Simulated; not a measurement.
# MnNb3: a trial structure relaxed, part 2 of 3

Aim: relax MnNb3 from this start, Cu3Au (L1_2) type (Pm-3m, No. 221), and see where it ends.

DFT PBE, scalar-relativistic, plane waves, PAW.

### 4 Full relaxation

input.yaml

```yaml
crystal:
  lattice:
    - [4.1088463003, 0.0, 0.0]
    - [0.0, 4.1088463003, 0.0]
    - [0.0, 0.0, 4.1088463003]
  atoms:
    - { symbol: Mn, position: [0.0, 0.0, 0.0], spin: 3.74 }
    - { symbol: Nb, position: [0.0, 0.5, 0.5] }
    - { symbol: Nb, position: [0.5, 0.0, 0.5] }
    - { symbol: Nb, position: [0.5, 0.5, 0.0] }
basis:
  ecutwfc: 420
kpoints:
  mp_grid: { grid: [12, 12, 12] }
hamiltonian:
  xc: pbe
scf:
  occupations: { method: gaussian, width: 0.1 }
output:
  forces: true
  stress: true
  eigenvalues: true
  populations: true
magnetization:
  spin_polarized: true
relax:
  adjacent_minimum: "off"
  f_tol: 0.01
  max_steps: 80
  cell: { stress_tol: 0.05 }
```

The run is started by

```console
> dft run input.yaml --threads 1 --pin off --max-ram 2560MiB --backend cpu --events-out ev --progress --plain --runs-dir out
```

What it wrote:

```text
Warning: RAYON_NUM_THREADS=1 ignored (pool sized by the plan → 1); use --threads N
Engine: dft, aarch64-unknown-linux-gnu
Pseudopotentials: kind: paw
Pseudopotential: Mn, paw, valence charge 15, recommended cutoff 420 eV (normal), Mn.paw
Pseudopotential: Nb, paw, valence charge 13, recommended cutoff 420 eV (normal), Nb.paw
Functional definition: PBE
  parameter kappa = 0.804
  parameter beta = 0.06672455060314922
  exchange = pbe_x(kappa = kappa, mu = beta*pi^2/3)
  correlation = pbe_c(beta = beta)
Crystal: 4 atoms, lattice volume = 69.368 Å³
Basis set: ecut = 420 eV, 1357 PW (Γ), exchange–correlation on 60×60×60 points (8 copies of the dense FFT grid, shifted against one another)
Bands: 35, of which v1, the nominal top of the filled ones, is band 27 counted from 1 (26 counted from 0)
Symmetry: 48 space group operations
Space group: Pm-3m (ITA 221), of the structure as read, at distance tolerance 4.1e-5 Å
Magnetic group: BNS 221.92 (UNI 1594), of the structure as read, at distance tolerance 4.1e-5 Å
k-points: 84 of 1728
Non-local potential: Mn, projectors of the file, l = 0: 3, l = 1: 2, l = 2: 3, l = 3: 1
Non-local potential: Nb, projectors of the file, l = 0: 3, l = 1: 2, l = 2: 2, l = 3: 1
PAW form: soft (Blöchl's): semilocal exchange-correlation on the pseudo side does not see the compensation charge
PAW one-centre angular grid: Mn, 590 points (default); XC on 64 Gauss nodes
PAW one-centre angular grid: Nb, 590 points (default); XC on 64 Gauss nodes
Initial density: superposition of atomic densities (chi_scale 0.1, normalization cell)
Starting moments: Σ|m| = 3.74 μB on 1 of 4 sites
Initial wavefunctions: pseudopotential atomic-orbital guess
Functional: x = pbe(κ = 0.804, μ = 0.2195149727645171), c = pbe(β = 0.06672455060314922)
SCF iter   1: F=—  HF=-17555.887223 eV  |F-HF|=—  |Δ(HF+E_count)|=         —  Δρ=4.12e-2 (↑4.12e-2 ↓3.88e-2)  dr2=5.74e0  dr2_m=5.23e-2  M=3.244 μB ∫|m|=3.770 μB  β_m=0.30  ethr=3.10e-3  ⟨swp⟩=4.5  Hψ=18668  notcnv=0
Mixer restart at iter 1: flushing history
preconditioner: auto → Kerker (q_TF=auto, 2.617 Å⁻¹)  [metal: Δε(μ)=0.002 eV  Ē_g=4.329 eV  σ=0.100 eV  W_gap=0.01  n_scr=18 (ndim 8)  ℏωp=20.9 eV  f_vac=0.000  D(μ)=4.73/eV (n_scr^D=56)]
spin=Collinear: Kerker preconditioning applied to the charge; magnetization (m = ρ↑ − ρ↓) channel mixes plain (no charge-response kernel on spin).
SCF iter   2: F=—  HF=-17555.228206 eV  |F-HF|=—  |Δ(HF+E_count)|=   6.59e-1  Δρ=3.03e-2 (↑3.03e-2 ↓2.92e-2)  dr2=3.20e0  dr2_m=2.95e-2  M=3.225 μB ∫|m|=3.763 μB  β_m=0.65  ethr=3.10e-3  ⟨swp⟩=2.0  Hψ=8199  notcnv=0  defer=322
SCF iter   3: F=—  HF=-17554.591081 eV  |F-HF|=—  |Δ(HF+E_count)|=   6.37e-1  Δρ=8.94e-3 (↑8.94e-3 ↓4.21e-3)  dr2=5.68e-2  dr2_m=8.24e-3  M=3.157 μB ∫|m|=3.670 μB  β_m=0.73  ethr=3.10e-3  ⟨swp⟩=3.2  Hψ=13606  notcnv=0  defer=317
SCF iter   4: F=—  HF=-17554.618793 eV  |F-HF|=—  |Δ(HF+E_count)|=         —  Δρ=3.80e-3 (↑3.52e-3 ↓3.80e-3)  dr2=3.37e-2  dr2_m=2.40e-4  M=3.154 μB ∫|m|=3.653 μB  β_m=0.73  ethr=1.05e-4  ⟨swp⟩=2.2  Hψ=12142  notcnv=0  defer=323
Mixer restart at iter 4: flushing history
SCF iter   5: F=—  HF=-17554.614068 eV  |F-HF|=—  |Δ(HF+E_count)|=   4.73e-3  Δρ=8.06e-3 (↑8.06e-3 ↓1.43e-3)  dr2=4.57e-2  dr2_m=7.86e-3  M=3.114 μB ∫|m|=3.599 μB  β_m=0.44  ethr=6.24e-5  ⟨swp⟩=2.1  Hψ=11437  notcnv=0  defer=323
SCF iter   6: F=—  HF=-17554.611789 eV  |F-HF|=—  |Δ(HF+E_count)|=   2.28e-3  Δρ=2.69e-3 (↑2.69e-3 ↓7.49e-4)  dr2=3.98e-3  dr2_m=1.16e-3  M=3.136 μB ∫|m|=3.619 μB  β_m=0.77  ethr=6.24e-5  ⟨swp⟩=2.0  Hψ=9708  notcnv=0  defer=323
SCF iter   7: F=—  HF=-17554.612851 eV  |F-HF|=—  |Δ(HF+E_count)|=   1.06e-3  Δρ=2.88e-4 (↑1.87e-4 ↓2.88e-4)  dr2=1.50e-4  dr2_m=6.98e-6  M=3.155 μB ∫|m|=3.622 μB  β_m=0.89  ethr=7.37e-6  ⟨swp⟩=2.0  Hψ=10190  notcnv=0  defer=324
SCF iter   8: F=—  HF=-17554.612896 eV  |F-HF|=—  |Δ(HF+E_count)|=   4.47e-5  Δρ=9.21e-5 (↑9.21e-5 ↓3.48e-5)  dr2=5.21e-6  dr2_m=1.04e-6  M=3.162 μB ∫|m|=3.622 μB  β_m=0.94  ethr=2.78e-7  ⟨swp⟩=2.0  Hψ=7768  notcnv=0  defer=324
SCF iter   9: F=—  HF=-17554.612897 eV  |F-HF|=—  |Δ(HF+E_count)|=   1.01e-6  Δρ=5.07e-5 (↑4.71e-5 ↓5.07e-5)  dr2=6.76e-6  dr2_m=5.26e-8  M=3.162 μB ∫|m|=3.622 μB  β_m=0.97  ethr=9.66e-9  ⟨swp⟩=2.1  Hψ=7331  notcnv=0  defer=324
SCF iter  10: F=—  HF=-17554.612898 eV  |F-HF|=—  |Δ(HF+E_count)|=   7.60e-7  Δρ=5.51e-6 (↑5.51e-6 ↓5.27e-6)  dr2=1.99e-8  dr2_m=1.51e-8  M=3.162 μB ∫|m|=3.621 μB  β_m=0.99  ethr=9.66e-9  ⟨swp⟩=2.0  Hψ=7591  notcnv=0  defer=324
SCF iter  11: F=-17554.612898 eV  HF=-17554.612898 eV  |F-HF|=5.35e-8  |Δ(HF+E_count)|=   3.08e-8  Δρ=4.46e-6 (↑4.46e-6 ↓4.35e-6)  dr2=6.08e-8  dr2_m=2.15e-9  M=3.162 μB ∫|m|=3.621 μB  ethr=3.69e-11  ⟨swp⟩=6.1  Hψ=21733  notcnv=0
SCF 1 converged in 11 iterations: F = -17554.612898 eV  dr2 = 6.08e-8
relax step   1: F+E_penalty+E_count = -17554.61289769 eV  Δ(F+E_penalty+E_count) = +0.000e0 eV  max|allowed force component| = 1.809e-28 eV/Å  Δτ_max = 0.0000 Å  P = -0.097 GPa  Ω = 69.368 Å³  (11 SCF iters, dr2 threshold 1.00e-7 eV, accepted)
Crystal: 4 atoms, lattice volume = 69.231 Å³
Initial density: handed on by an earlier stage of this run
Starting moments: Σ|m| = 3.74 μB on 1 of 4 sites; this step starts from the density that it was given
Initial wavefunctions: those handed on with the density
iter 1 solved again at ethr=5.02e-8 eV; its pass at ethr=3.10e-3 eV (dr2=2.71e-5 eV) is discarded
SCF iter   1: F=—  HF=-17554.612895 eV  |F-HF|=—  |Δ(HF+E_count)|=         —  Δρ=4.17e-4 (↑4.17e-4 ↓2.12e-4)  dr2=2.76e-5  dr2_m=6.10e-5  M=3.157 μB ∫|m|=3.613 μB  β_m=0.65  ethr=5.02e-8  ⟨swp⟩=2.0  Hψ=26722  notcnv=0
preconditioner: auto → none  [metal: Δε(μ)=0.003 eV  Ē_g=3.853 eV  σ=0.100 eV  W_gap=0.02  n_scr=6 (ndim 8)  ℏωp=20.9 eV  f_vac=0.000  D(μ)=5.44/eV (n_scr^D=80)]
SCF iter   2: F=—  HF=-17554.612868 eV  |F-HF|=—  |Δ(HF+E_count)|=   2.79e-5  Δρ=1.86e-4 (↑1.86e-4 ↓1.26e-4)  dr2=5.95e-5  dr2_m=7.49e-7  M=3.160 μB ∫|m|=3.615 μB  β_m=0.38  ethr=5.02e-8  ⟨swp⟩=2.0  Hψ=10487  notcnv=0
SCF iter   3: F=—  HF=-17554.612883 eV  |F-HF|=—  |Δ(HF+E_count)|=   1.57e-5  Δρ=1.71e-4 (↑1.71e-4 ↓1.17e-4)  dr2=1.91e-6  dr2_m=1.30e-5  M=3.158 μB ∫|m|=3.612 μB  β_m=0.50  ethr=5.02e-8  ⟨swp⟩=2.0  Hψ=10478  notcnv=0
SCF iter   4: F=—  HF=-17554.612886 eV  |F-HF|=—  |Δ(HF+E_count)|=   2.97e-6  Δρ=6.41e-5 (↑6.41e-5 ↓5.99e-5)  dr2=4.08e-7  dr2_m=2.39e-6  M=3.157 μB ∫|m|=3.611 μB  β_m=0.60  ethr=3.54e-9  ⟨swp⟩=2.0  Hψ=7323  notcnv=0
SCF iter   5: F=—  HF=-17554.612889 eV  |F-HF|=—  |Δ(HF+E_count)|=   3.17e-6  Δρ=1.18e-5 (↑8.46e-6 ↓1.18e-5)  dr2=1.19e-7  dr2_m=4.38e-8  M=3.157 μB ∫|m|=3.610 μB  β_m=0.60  ethr=7.56e-10  ⟨swp⟩=2.0  Hψ=9412  notcnv=0
SCF iter   6: F=—  HF=-17554.612890 eV  |F-HF|=—  |Δ(HF+E_count)|=   4.65e-7  Δρ=2.90e-6 (↑2.25e-6 ↓2.90e-6)  dr2=2.53e-9  dr2_m=3.29e-9  M=3.156 μB ∫|m|=3.609 μB  β_m=0.80  ethr=2.21e-10  ⟨swp⟩=2.0  Hψ=10136  notcnv=0
SCF iter   7: F=—  HF=-17554.612890 eV  |F-HF|=—  |Δ(HF+E_count)|=   3.94e-8  Δρ=1.06e-6 (↑7.07e-7 ↓1.06e-6)  dr2=2.92e-10  dr2_m=4.65e-10  M=3.156 μB ∫|m|=3.609 μB  β_m=0.90  ethr=4.68e-12  ⟨swp⟩=2.1  Hψ=10560  notcnv=0
SCF iter   8: F=-17554.612890 eV  HF=-17554.612890 eV  |F-HF|=3.64e-12  |Δ(HF+E_count)|=   3.82e-9  Δρ=2.33e-7 (↑2.33e-7 ↓1.98e-7)  dr2=2.33e-11  dr2_m=2.75e-11  M=3.156 μB ∫|m|=3.609 μB  ethr=1.00e-12  ⟨swp⟩=1.0  Hψ=17080  notcnv=0
SCF 2 converged in 8 iterations: F = -17554.612890 eV  dr2 = 2.33e-11
relax step   2: F+E_penalty+E_count = -17554.61288994 eV  Δ(F+E_penalty+E_count) = +7.749e-6 eV  max|allowed force component| = 4.615e-29 eV/Å  Δτ_max = 0.0000 Å  P = +0.191 GPa  Ω = 69.231 Å³  energy of the carried Pulay correction = +3.229e-5 eV  (8 SCF iters, dr2 threshold 2.34e-8 eV, rejected (line search))
Crystal: 4 atoms, lattice volume = 69.322 Å³
iter 1 solved again at ethr=2.24e-8 eV; its pass at ethr=3.10e-3 eV (dr2=1.21e-5 eV) is discarded
SCF iter   1: F=—  HF=-17554.612926 eV  |F-HF|=—  |Δ(HF+E_count)|=         —  Δρ=2.76e-4 (↑2.76e-4 ↓1.41e-4)  dr2=1.20e-5  dr2_m=2.67e-5  M=3.160 μB ∫|m|=3.614 μB  β_m=0.65  ethr=2.24e-8  ⟨swp⟩=2.0  Hψ=26698  notcnv=0
preconditioner: auto → none  [metal: Δε(μ)=0.007 eV  Ē_g=3.848 eV  σ=0.100 eV  W_gap=0.04  n_scr=6 (ndim 8)  ℏωp=20.9 eV  f_vac=0.000  D(μ)=5.46/eV (n_scr^D=80)]
SCF iter   2: F=—  HF=-17554.612913 eV  |F-HF|=—  |Δ(HF+E_count)|=   1.31e-5  Δρ=1.22e-4 (↑1.22e-4 ↓8.37e-5)  dr2=2.60e-5  dr2_m=3.08e-7  M=3.158 μB ∫|m|=3.613 μB  β_m=0.38  ethr=2.23e-8  ⟨swp⟩=2.0  Hψ=10487  notcnv=0
SCF iter   3: F=—  HF=-17554.612920 eV  |F-HF|=—  |Δ(HF+E_count)|=   7.11e-6  Δρ=1.14e-4 (↑1.14e-4 ↓7.79e-5)  dr2=8.58e-7  dr2_m=5.74e-6  M=3.160 μB ∫|m|=3.615 μB  β_m=0.49  ethr=2.23e-8  ⟨swp⟩=2.0  Hψ=10476  notcnv=0
SCF iter   4: F=—  HF=-17554.612921 eV  |F-HF|=—  |Δ(HF+E_count)|=   1.31e-6  Δρ=4.30e-5 (↑4.30e-5 ↓3.99e-5)  dr2=1.83e-7  dr2_m=1.07e-6  M=3.160 μB ∫|m|=3.615 μB  β_m=0.60  ethr=1.59e-9  ⟨swp⟩=2.0  Hψ=7314  notcnv=0
SCF iter   5: F=—  HF=-17554.612922 eV  |F-HF|=—  |Δ(HF+E_count)|=   1.39e-6  Δρ=7.91e-6 (↑5.67e-6 ↓7.91e-6)  dr2=5.05e-8  dr2_m=2.02e-8  M=3.160 μB ∫|m|=3.616 μB  β_m=0.60  ethr=3.39e-10  ⟨swp⟩=2.1  Hψ=9391  notcnv=0
SCF iter   6: F=—  HF=-17554.612923 eV  |F-HF|=—  |Δ(HF+E_count)|=   2.07e-7  Δρ=1.97e-6 (↑1.53e-6 ↓1.97e-6)  dr2=1.12e-9  dr2_m=1.54e-9  M=3.160 μB ∫|m|=3.617 μB  β_m=0.80  ethr=9.35e-11  ⟨swp⟩=2.0  Hψ=10140  notcnv=0
SCF iter   7: F=—  HF=-17554.612923 eV  |F-HF|=—  |Δ(HF+E_count)|=   1.80e-8  Δρ=7.36e-7 (↑5.02e-7 ↓7.36e-7)  dr2=1.33e-10  dr2_m=2.31e-10  M=3.160 μB ∫|m|=3.617 μB  β_m=0.90  ethr=2.08e-12  ⟨swp⟩=2.2  Hψ=10574  notcnv=0
SCF iter   8: F=—  HF=-17554.612923 eV  |F-HF|=—  |Δ(HF+E_count)|=   1.78e-9  Δρ=1.99e-7 (↑1.99e-7 ↓1.37e-7)  dr2=4.01e-12  dr2_m=1.72e-11  M=3.160 μB ∫|m|=3.617 μB  β_m=0.95  ethr=1.00e-12  ⟨swp⟩=2.0  Hψ=10163  notcnv=0
SCF iter   9: F=—  HF=-17554.612923 eV  |F-HF|=—  |Δ(HF+E_count)|=  2.55e-11  Δρ=4.30e-8 (↑4.30e-8 ↓3.25e-8)  dr2=2.57e-12  dr2_m=3.75e-13  M=3.160 μB ∫|m|=3.617 μB  β_m=0.93  ethr=1.00e-12  ⟨swp⟩=1.0  Hψ=5880  notcnv=0
SCF iter  10: F=-17554.612923 eV  HF=-17554.612923 eV  |F-HF|=3.64e-12  |Δ(HF+E_count)|=  3.64e-12  Δρ=7.96e-8 (↑5.43e-8 ↓7.96e-8)  dr2=1.75e-11  dr2_m=1.99e-13  M=3.160 μB ∫|m|=3.617 μB  ethr=1.00e-12  ⟨swp⟩=2.0  Hψ=16196  notcnv=0
SCF 3 converged in 10 iterations: F = -17554.612923 eV  dr2 = 1.75e-11
relax step   3: F+E_penalty+E_count = -17554.61292257 eV  Δ(F+E_penalty+E_count) = -2.488e-5 eV  max|allowed force component| = 3.195e-29 eV/Å  Δτ_max = 0.0000 Å  P = -0.000 GPa  Ω = 69.322 Å³  energy of the carried Pulay correction = +1.087e-5 eV  (10 SCF iters, accepted)
Initial wavefunctions: pseudopotential atomic-orbital guess (no wavefunctions were taken with the density)
iter 1 solved again at ethr=1.98e-8 eV; its pass at ethr=3.10e-3 eV (dr2=1.07e-5 eV) is discarded
SCF iter   1: F=—  HF=-17554.612912 eV  |F-HF|=—  |Δ(HF+E_count)|=         —  Δρ=1.23e-6 (↑1.23e-6 ↓1.21e-6)  dr2=3.09e-10  dr2_m=5.92e-10  M=3.160 μB ∫|m|=3.617 μB  β_m=0.65  ethr=1.98e-8  ⟨swp⟩=3.2  Hψ=36468  notcnv=0
eigensolver tolerance schedule: the retry pair's looser diagonalisation over-reported the residual by 34647.95 of it (diagonalisation noise at 0.28 of the residual, at the tolerance the schedule requests for it); recorded, not acted on — ethr = c·dr2/N_el stays at c = 1.0e-1
preconditioner: auto → none  [metal: Δε(μ)=0.007 eV  Ē_g=3.848 eV  σ=0.100 eV  W_gap=0.04  n_scr=6 (ndim 8)  ℏωp=20.9 eV  f_vac=0.000  D(μ)=5.45/eV (n_scr^D=80)]
SCF iter   2: F=—  HF=-17554.612910 eV  |F-HF|=—  |Δ(HF+E_count)|=   2.28e-6  Δρ=1.35e-6 (↑1.35e-6 ↓4.54e-7)  dr2=5.60e-10  dr2_m=4.22e-10  M=3.160 μB ∫|m|=3.617 μB  β_m=0.36  ethr=1.00e-12  ⟨swp⟩=3.0  Hψ=13344  notcnv=0
SCF iter   3: F=—  HF=-17554.612910 eV  |F-HF|=—  |Δ(HF+E_count)|=  3.20e-10  Δρ=4.20e-7 (↑4.20e-7 ↓3.64e-7)  dr2=4.64e-11  dr2_m=4.93e-11  M=3.160 μB ∫|m|=3.617 μB  β_m=0.48  ethr=1.00e-12  ⟨swp⟩=2.0  Hψ=10258  notcnv=0
SCF iter   4: F=—  HF=-17554.612910 eV  |F-HF|=—  |Δ(HF+E_count)|=  7.64e-11  Δρ=3.33e-7 (↑3.33e-7 ↓2.22e-7)  dr2=2.11e-11  dr2_m=3.38e-11  M=3.160 μB ∫|m|=3.617 μB  β_m=0.69  ethr=1.00e-12  ⟨swp⟩=1.2  Hψ=5926  notcnv=0
SCF iter   5: F=—  HF=-17554.612910 eV  |F-HF|=—  |Δ(HF+E_count)|=  5.46e-11  Δρ=1.17e-7 (↑7.27e-8 ↓1.17e-7)  dr2=7.85e-12  dr2_m=5.16e-12  M=3.160 μB ∫|m|=3.617 μB  β_m=0.70  ethr=1.00e-12  ⟨swp⟩=1.0  Hψ=5880  notcnv=0
SCF iter   6: F=—  HF=-17554.612910 eV  |F-HF|=—  |Δ(HF+E_count)|=  2.55e-11  Δρ=1.21e-7 (↑1.21e-7 ↓9.31e-8)  dr2=7.76e-13  dr2_m=7.02e-12  M=3.160 μB ∫|m|=3.617 μB  β_m=0.76  ethr=1.00e-12  ⟨swp⟩=1.1  Hψ=5899  notcnv=0
SCF iter   7: F=—  HF=-17554.612910 eV  |F-HF|=—  |Δ(HF+E_count)|=  7.28e-12  Δρ=1.07e-7 (↑1.07e-7 ↓6.92e-8)  dr2=1.11e-12  dr2_m=4.62e-12  M=3.160 μB ∫|m|=3.617 μB  β_m=0.80  ethr=1.00e-12  ⟨swp⟩=1.0  Hψ=5880  notcnv=0
SCF iter   8: F=-17554.612910 eV  HF=-17554.612910 eV  |F-HF|=7.28e-12  |Δ(HF+E_count)|=  3.64e-12  Δρ=7.35e-8 (↑7.35e-8 ↓4.10e-8)  dr2=1.09e-11  dr2_m=1.90e-13  M=3.160 μB ∫|m|=3.617 μB  ethr=1.00e-12  ⟨swp⟩=2.0  Hψ=13949  notcnv=0
SCF 4 converged in 8 iterations: F = -17554.612910 eV  dr2 = 1.09e-11
relax step   4: F+E_penalty+E_count = -17554.61291017 eV  Δ(F+E_penalty+E_count) = +1.240e-5 eV  max|allowed force component| = 2.735e-29 eV/Å  Δτ_max = 0.0000 Å  P = -0.000 GPa  Ω = 69.322 Å³  stress off target by 6.69e-5 GPa  SCF on the basis re-selected at this cell (its energy is not comparable with the rows above)  (8 SCF iters)
basis re-selected at this cell: Δ(F+E_penalty+E_count) = +1.240e-5 eV, ΔP = +0.000 GPa vs the last step (what re-selecting the basis moved, of the pressure what is left beyond the Pulay correction that the steps carried, after the strain that the cell walked since its last selection, with what the two solves' SCF thresholds leave and, on support functions, any second-order correction that the steps lacked; it is no measure of the basis error at this ecutwfc). This SCF's stress stands 6.69e-5 GPa from its target on what of the cell is left free (relax.cell.stress_tol is 5.00e-2 GPa) and its largest allowed force component is 2.73e-29 eV/Å (relax.f_tol is 1.00e-2 eV/Å): within both
SCF converged after 8 iterations
Magnetization: 3.1604 μB (28.5802 up, 25.4198 down)
Absolute magnetization: 3.6165 μB (∫|ρ↑−ρ↓|, with the PAW one-centre terms)
Spin contamination: 0.5328 ħ² per cell (⟨S²⟩ above its minimum at these occupations)
Per-site moments (μB) at R_I (Å): [(3.2296841995279717, 1.198208197814914), (-0.04230150840006085, 1.198208197814914), (-0.04230150840006044, 1.198208197814914), (-0.042301508400061104, 1.198208197814914)]
Free energy (F): -17554.612910 eV
Harris-Foulkes:  -17554.612910 eV  (|F-HF|=7.28e-12)
Internal energy: -17554.585645 eV  (E = F + TS)
E sigma→0 (E₀):  -17554.599277 eV
Entropy (-TS):   -0.027265 eV (-6.816 meV/atom)
Fermi energy:    17.133601 eV
--- Per-component energies (eV) ---
  E_band       = -443.374547
  E_kinetic    = 1485.223875
  E_local      = -4099.110379  (includes V_loc(G=0)·N_el)
  E_nonlocal   = 603.022950
  E_hartree    = 1486.226664
  E_xc         = -639.443210
  E_vxc        = -783.168532  (∫ρ·V_xc dr)
  E_paw        = -10520.610732  (= ΣΔE_a)
  E_vpaw       = -621.795952  (= ΣTr[D̂ρ^β])
  E_aug_tail   = 0.000014  (compensation charges beyond the density's cutoff)
  E_ewald      = -5869.894827
  E_smearing   = -0.027265  (= −TS)
  E_closure    = -0.000000  (closes the sum)
  Σ components = -17554.612910   (vs F -17554.612910, Δ=0.00e0)
--- Forces (eV/Å), atoms counted from 1 ---
  atom   1  Mn    -0.00000000    -0.00000000     0.00000000
  atom   2  Nb     0.00000000    -0.00000000     0.00000000
  atom   3  Nb     0.00000000    -0.00000000     0.00000000
  atom   4  Nb     0.00000000    -0.00000000    -0.00000000
  max |Σ_I F_I| component: 9.15e-29 eV/Å
--- Stress (GPa, compression-positive) ---
       -0.000067       0.000000       0.000000
        0.000000      -0.000067       0.000000
        0.000000       0.000000      -0.000067
  P = ⅓ Tr σ = -0.0001 GPa (-0.001 kbar)
--- Band table (eV; the first three rows and the last of 168) ---
  k-point 0 ↑: bands = ["-63.5533", "-37.5119", "-37.2478", "-37.2478", "-32.2825", "-32.2825", "-32.2825", "-13.9766", "-13.9766", "-13.9766", "-13.3287", "-13.3287", "-13.3287", "-12.9832", "-12.9832", "-12.9832", "10.5097", "12.5348", "13.0357", "13.0357", "13.5460", "13.5460", "13.5460", "16.0781", "16.0781", "16.0781", "17.2129", "17.2129", "19.9314", "19.9314", "19.9314", "20.2226", "20.2226", "20.2226", "21.0771"]
  k-point 1 ↑: bands = ["-63.5533", "-37.5080", "-37.2519", "-37.2478", "-32.2825", "-32.2825", "-32.2824", "-13.9673", "-13.9673", "-13.9622", "-13.3322", "-13.3322", "-13.3305", "-13.0029", "-12.9905", "-12.9905", "10.5955", "12.6049", "13.0729", "13.0945", "13.5803", "13.5975", "13.5975", "16.0362", "16.1054", "16.1054", "17.1291", "17.2350", "19.3302", "19.3302", "19.8942", "20.0057", "20.6794", "20.6794", "20.9506"]
  k-point 2 ↑: bands = ["-63.5533", "-37.4966", "-37.2636", "-37.2476", "-32.2825", "-32.2825", "-32.2822", "-13.9405", "-13.9405", "-13.9195", "-13.3431", "-13.3431", "-13.3353", "-13.0600", "-13.0104", "-13.0104", "10.8472", "12.8041", "13.1791", "13.2605", "13.6814", "13.7496", "13.7496", "15.9132", "16.1752", "16.1752", "16.8779", "17.3046", "18.6243", "18.6243", "19.4899", "19.7977", "20.5563", "20.7965", "20.7965"]
  k-point 83 ↓: bands = ["-60.1777", "-37.3587", "-37.3587", "-37.3587", "-28.9720", "-28.9720", "-28.9720", "-14.3497", "-13.9186", "-13.9186", "-13.9186", "-13.0358", "-13.0358", "-13.0358", "-13.0310", "-13.0310", "12.7449", "13.6958", "13.6958", "13.6958", "17.0824", "17.0824", "17.0824", "17.2786", "17.2786", "17.2786", "17.5686", "17.5686", "18.1376", "18.1376", "18.1376", "18.9803", "20.5951", "20.5951", "20.5951"]
--- Relaxed structure (3 steps of the walk, 2 accepted, 1 SCFs on fresh bases) ---
  F+E_penalty+E_count = -17554.61291017 eV   max|allowed force component| = 2.735e-29 eV/Å   (the final SCF, on the basis selected at the relaxed cell)
  cell:  # Å, volume = 69.3218 Å³
    - [4.107932809446002, 0.0, 0.0]
    - [0.0, 4.107932809446002, 0.0]
    - [0.0, 0.0, 4.107932809446002]
  atoms:
    - { symbol: Mn, position: [7.637970506461426e-47, -5.772884685116195e-47, 3.552544421609965e-48] }
    - { symbol: Nb, position: [-3.428205366853617e-46, 0.5, 0.5] }
    - { symbol: Nb, position: [0.5, 1.9805435150475556e-46, 0.5] }
    - { symbol: Nb, position: [0.5, 0.5, 2.486781095126976e-47] }
--- Löwdin populations: 4 sites ---
  site symbol       q [e]    m [muB]
     0     Mn     14.3382     3.3584
     1     Nb     13.1084    -0.0747
     2     Nb     13.1084    -0.0747
     3     Nb     13.1084    -0.0747
  spilling = 0.006232 (of n_electrons = 54.000000)
```

Wall time 1.9 min (1 thread of Arm Neoverse V1, shared host); peak memory 0.57 GiB.

The steps of the relaxation:

```
step  energy from step 1 (eV/cell)  largest force component (eV/Å)  pressure (GPa)  volume (Å³)
   1                        0.0000                          0.0000           -0.10        69.37
   2                        0.0000                          0.0000            0.19        69.23
   3                        0.0000                          0.0000            0.00        69.32
   4                        0.0000                          0.0000            0.00        69.32
```

Step 1 is the start. Step 4 repeats the geometry before it on a plane-wave basis chosen anew for that cell, so its energy need not be comparable with the rows above. Step 2 was tried and not accepted.

|  | before | after | change |
| --- | --- | --- | --- |
| a (Å) | 4.109 | 4.108 | 0.0 % |
| b (Å) | 4.109 | 4.108 | 0.0 % |
| c (Å) | 4.109 | 4.108 | 0.0 % |
| volume (Å³/atom) | 17.34 | 17.33 | -0.1 % |
| shortest distance (Å) | 2.905 | 2.905 | 0.0 % |
| space group (0.01 Å) | Pm-3m | Pm-3m | same |

The run keeps the 48 symmetry operations of the start, so it could not have lowered the symmetry.

Site by site:

| atom | moment in the atom's sphere (μB) | Löwdin electrons |
| --- | --- | --- |
| Mn1 | 3.23 | 14.34 |
| Nb2 | -0.04 | 13.11 |
| Nb3 | -0.04 | 13.11 |
| Nb4 | -0.04 | 13.11 |

The Löwdin counts miss 0.34 of the 54 electrons, which the atomic orbitals do not span, so they are no charges.

(Continued in part 3 of 3.)
